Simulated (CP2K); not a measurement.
# CH5BO2 (SMILES COBO) at PBE/DZVP-MOLOPT-SR-GTH (core potential)

What is the energy change on altering one bond length of CH5BO2 at PBE/DZVP-MOLOPT-SR-GTH (core potential)? 

The calculation is run with CP2K 2026.2.

1 further run of the same task is left out (set aside as unsound or not needed).

**1. The molecule**

The species is CH5BO2 (9 atoms), meant as a singlet with charge 0. SMILES: `COBO`. The shape is that of a PBE0-D4/def2-TZVP optimisation. This is one conformer, not always the lowest.

Bond lengths: C1–O2 1.410 Å, O2–B3 1.356 Å, B3–O4 1.356 Å, C1–H5 1.094 Å, C1–H6 1.092 Å, C1–H7 1.092 Å, B3–H8 1.199 Å, O4–H9 0.962 Å. Some angles: C1–O2–B3 121.7°, O2–B3–O4 119.6°, O2–C1–H5 111.5°, O2–C1–H6 109.2°, O2–C1–H7 109.3°, O2–B3–H8 121.8°, O4–B3–H8 118.6°, B3–O4–H9 112.1°, H5–C1–H6 109.1°, H5–C1–H7 109.0°.

**2. The energy at PBE/DZVP-MOLOPT-SR-GTH (core potential)**

The input, job.inp:

```
&GLOBAL
  PROJECT job
  RUN_TYPE ENERGY
  PRINT_LEVEL MEDIUM
&END GLOBAL

&FORCE_EVAL
  METHOD QS
  &DFT
    BASIS_SET_FILE_NAME BASIS_MOLOPT
    POTENTIAL_FILE_NAME GTH_POTENTIALS
    &QS
      METHOD GPW
      EPS_DEFAULT 1.0E-10
    &END QS
    &MGRID
      CUTOFF 400
      REL_CUTOFF 50
      NGRIDS 4
    &END MGRID
    &POISSON
      PERIODIC NONE
      POISSON_SOLVER MULTIPOLE
    &END POISSON
    &SCF
      SCF_GUESS ATOMIC
      EPS_SCF 1.0E-06
      MAX_SCF 80
      ADDED_MOS 10
      &DIAGONALIZATION
        ALGORITHM STANDARD
      &END DIAGONALIZATION
      &MIXING
        METHOD BROYDEN_MIXING
        ALPHA 0.4
        NBUFFER 4
      &END MIXING
    &END SCF
    &XC
      &XC_FUNCTIONAL PBE
      &END XC_FUNCTIONAL
    &END XC
    &PRINT
      &MOMENTS
        PERIODIC F
        REFERENCE COM
        MAX_MOMENT 1
      &END MOMENTS
      &MO ON
        ENERGIES T
        OCCUPATION_NUMBERS T
        NDIGITS 6
        &EACH
          QS_SCF 0
        &END EACH
        ADD_LAST NUMERIC
      &END MO
      &HIRSHFELD OFF
      &END HIRSHFELD
    &END PRINT
  &END DFT
  &SUBSYS
    &CELL
      ABC 8.9 10.2 11.1
      PERIODIC NONE
    &END CELL
    &COORD
      C      0.281800     0.801900    -1.057400
      O     -0.113500     0.454800     0.251000
      B     -0.134900    -0.834100     0.671600
      O     -0.524600    -1.118500     1.938500
      H      0.568100    -0.079800    -1.637600
      H      1.131400     1.486400    -1.006200
      H     -0.544800     1.307500    -1.561700
      H      0.183900    -1.738400    -0.047600
      H     -0.758900    -0.326300     2.432200
    &END COORD
    &TOPOLOGY
      &CENTER_COORDINATES
      &END CENTER_COORDINATES
    &END TOPOLOGY
    &KIND C
      BASIS_SET DZVP-MOLOPT-SR-GTH-q4
      POTENTIAL GTH-PBE-q4
    &END KIND
    &KIND O
      BASIS_SET DZVP-MOLOPT-SR-GTH-q6
      POTENTIAL GTH-PBE-q6
    &END KIND
    &KIND B
      BASIS_SET DZVP-MOLOPT-SR-GTH-q3
      POTENTIAL GTH-PBE-q3
    &END KIND
    &KIND H
      BASIS_SET DZVP-MOLOPT-SR-GTH-q1
      POTENTIAL GTH-PBE-q1
    &END KIND
  &END SUBSYS
&END FORCE_EVAL
```

Launch:

```sh
OMP_NUM_THREADS=1 cp2k.psmp job.inp > job.out
```

Log:

```text
CP2K| version string:                                       CP2K version 2026.2
[...]
 GLOBAL| Method name                                                        CP2K
[...]
 GLOBAL| Run type                                                         ENERGY
[...]
 DFT| Spin restricted Kohn-Sham (RKS) calculation                            RKS
 DFT| Multiplicity                                                             1
[...]
 DFT| Charge                                                                   0
[...]
 FUNCTIONAL| PBE:
 QS| Method:                                                                 GPW
[...]
 QS| Density cutoff [a.u.]:                                                200.0
[...]
 QS| Relative density cutoff [a.u.]:                                        25.0
[...]
                             - Atoms:                                          9
[...]
                             - Spherical basis functions:                     77
[...]
 Number of electrons:                                                         24
[...]
     1 NoMix/Diag. 0.40E+00    1.0     1.26507809       -42.8657746261 -4.29E+01
[...]
    21 Broy./Diag. 0.40E+00    1.1     0.00000051       -43.6059609408  1.77E-06
  *** SCF run converged in    21 steps ***
[...]
  Overlap energy of the core charge distribution:               0.00000412116554
  Self energy of the core charge distribution:               -109.49923086280494
  Core Hamiltonian energy:                                     32.70484632530654
  Hartree energy:                                              44.87237357813925
  Exchange-correlation energy:                                -11.68395410259837
  Total energy:                                               -43.60596094079199
[...]
                     Mulliken Population Analysis
 #  Atom  Element  Kind  Atomic population                           Net charge
       1     C        1          4.156406                             -0.156406
       2     O        2          6.149765                             -0.149765
       3     B        3          2.922135                              0.077865
       4     O        2          6.230645                             -0.230645
       5     H        4          0.919511                              0.080489
       6     H        4          0.914109                              0.085891
       7     H        4          0.914214                              0.085786
       8     H        4          0.938136                              0.061864
       9     H        4          0.855079                              0.144921
 # Total charge                             24.000000                  0.000000
[...]
  Dipole moment [Debye]
    X=  0.1725096E+00 Y=  0.1437496E+01 Z= -0.9326660E+00  Total=      1.7222137
 ENERGY| Total FORCE_EVAL ( QS ) energy [hartree]            -43.605960940791988
[...]
```

Run time: 24 s. Hardware: 1 thread of Arm Neoverse V2, shared host; peak memory 1.1 GiB.

**3. The distorted shape at the same level**

The input, molecule.xyz:

```xyz
9

C      0.405793     0.726058    -0.981753
O      0.010493     0.378958     0.326647
B     -0.010907    -0.909942     0.747247
O     -0.400607    -1.194342     2.014147
H      0.692093    -0.155642    -1.561953
H      1.255393     1.410558    -0.930553
H     -0.544800     1.307500    -1.561700
H      0.307893    -1.814242     0.028047
H     -0.634907    -0.402142     2.507847
```

The input, run.inp:

```
&GLOBAL
    PROJECT run
    RUN_TYPE ENERGY
    PRINT_LEVEL MEDIUM
&END GLOBAL

&FORCE_EVAL
    METHOD Quickstep
    &DFT
        BASIS_SET_FILE_NAME BASIS_MOLOPT
        POTENTIAL_FILE_NAME GTH_POTENTIALS
        &QS
            METHOD GPW
            EPS_DEFAULT 1.0E-10
        &END QS
        ! real-space grids
        &MGRID
            CUTOFF 400
            REL_CUTOFF 50
            NGRIDS 4
        &END MGRID
        &POISSON
            PERIODIC NONE
            POISSON_SOLVER MULTIPOLE
        &END POISSON
        ! SCF settings
        &SCF
            SCF_GUESS ATOMIC
            EPS_SCF 1.0E-06
            MAX_SCF 80
            ADDED_MOS 10
            &DIAGONALIZATION
                ALGORITHM STANDARD
            &END DIAGONALIZATION
            &MIXING
                METHOD PULAY_MIXING
                ALPHA 0.4
                NBUFFER 4
            &END MIXING
        &END SCF
        &XC
            &XC_FUNCTIONAL PBE
            &END XC_FUNCTIONAL
        &END XC
        &PRINT
            &MOMENTS
                PERIODIC F
                REFERENCE COM
                MAX_MOMENT 1
            &END MOMENTS
            &MO ON
                ENERGIES T
                OCCUPATION_NUMBERS T
                NDIGITS 6
                &EACH
                    QS_SCF 0
                &END EACH
                ADD_LAST NUMERIC
            &END MO
            &HIRSHFELD OFF
            &END HIRSHFELD
        &END PRINT
    &END DFT
    &SUBSYS
        ! vacuum box
        &CELL
            ABC 8.9 10.2 11.1
            PERIODIC NONE
        &END CELL
        &TOPOLOGY
            COORD_FILE_NAME molecule.xyz
            COORD_FILE_FORMAT XYZ
            &CENTER_COORDINATES
            &END CENTER_COORDINATES
        &END TOPOLOGY
        &KIND C
            BASIS_SET DZVP-MOLOPT-SR-GTH-q4
            POTENTIAL GTH-PBE-q4
        &END KIND
        &KIND O
            BASIS_SET DZVP-MOLOPT-SR-GTH-q6
            POTENTIAL GTH-PBE-q6
        &END KIND
        &KIND B
            BASIS_SET DZVP-MOLOPT-SR-GTH-q3
            POTENTIAL GTH-PBE-q3
        &END KIND
        &KIND H
            BASIS_SET DZVP-MOLOPT-SR-GTH-q1
            POTENTIAL GTH-PBE-q1
        &END KIND
    &END SUBSYS
&END FORCE_EVAL
```

Launch:

```sh
OMP_NUM_THREADS=1 cp2k.psmp -i run.inp > run.out 2>&1
```

Log, cut to the lines that bear on the results:

```text
CP2K| version string:                                       CP2K version 2026.2
[...]
 GLOBAL| Method name                                                        CP2K
[...]
 GLOBAL| Run type                                                         ENERGY
[...]
 DFT| Spin restricted Kohn-Sham (RKS) calculation                            RKS
 DFT| Multiplicity                                                             1
[...]
 DFT| Charge                                                                   0
[...]
 FUNCTIONAL| PBE:
 QS| Method:                                                                 GPW
[...]
 QS| Density cutoff [a.u.]:                                                200.0
[...]
 QS| Relative density cutoff [a.u.]:                                        25.0
[...]
                             - Atoms:                                          9
[...]
                             - Spherical basis functions:                     77
[...]
 Number of electrons:                                                         24
[...]
     1 NoMix/Diag. 0.40E+00    1.0     1.25891411       -42.8327717577 -4.28E+01
[...]
    27 Pulay/Diag. 0.40E+00    1.1     0.00000091       -43.5948047340 -8.19E-06
  *** SCF run converged in    27 steps ***
[...]
  Overlap energy of the core charge distribution:               0.00000382996503
  Self energy of the core charge distribution:               -109.49923086280494
  Core Hamiltonian energy:                                     32.56861418855918
  Hartree energy:                                              44.97338561151158
  Exchange-correlation energy:                                -11.63757750126044
  Total energy:                                               -43.59480473402959
[...]
                     Mulliken Population Analysis
 #  Atom  Element  Kind  Atomic population                           Net charge
       1     C        1          4.191024                             -0.191024
       2     O        2          6.159525                             -0.159525
       3     B        3          2.923552                              0.076448
       4     O        2          6.230055                             -0.230055
[...]
  Dipole moment [Debye]
    X=  0.1640445E+00 Y=  0.1401564E+01 Z= -0.8703521E+00  Total=      1.6579524
 ENERGY| Total FORCE_EVAL ( QS ) energy [hartree]            -43.594804734029594
[...]
```

Run time: 30 s. Hardware: 1 thread of Arm Neoverse V2, shared host; peak memory 1.1 GiB.

**4. Summary of results**

At PBE/DZVP-MOLOPT-SR-GTH (core potential):

| quantity | value |
| --- | --- |
| first shape: total energy | -43.60596 Eh |
| first shape: dipole moment | 1.72 D |
| first shape: HOMO energy | -7.03 eV |
| first shape: LUMO energy | 0.09 eV |
| first shape: HOMO–LUMO gap | 7.13 eV |
| distorted shape: total energy | -43.59480 Eh |
| distorted shape: dipole moment | 1.66 D |
| distorted shape: HOMO energy | -6.97 eV |
| distorted shape: LUMO energy | 0.06 eV |
| distorted shape: HOMO–LUMO gap | 7.04 eV |
| energy change with the C1–H7 bond stretched from 1.092 to 1.256 Å | 0.304 eV |

What this shows: With the C1–H7 bond stretched from 1.092 to 1.256 Å the energy rises by 0.30 eV (29.3 kJ/mol). The first shape isn't relaxed at this level, so the change isn't measured from a minimum.
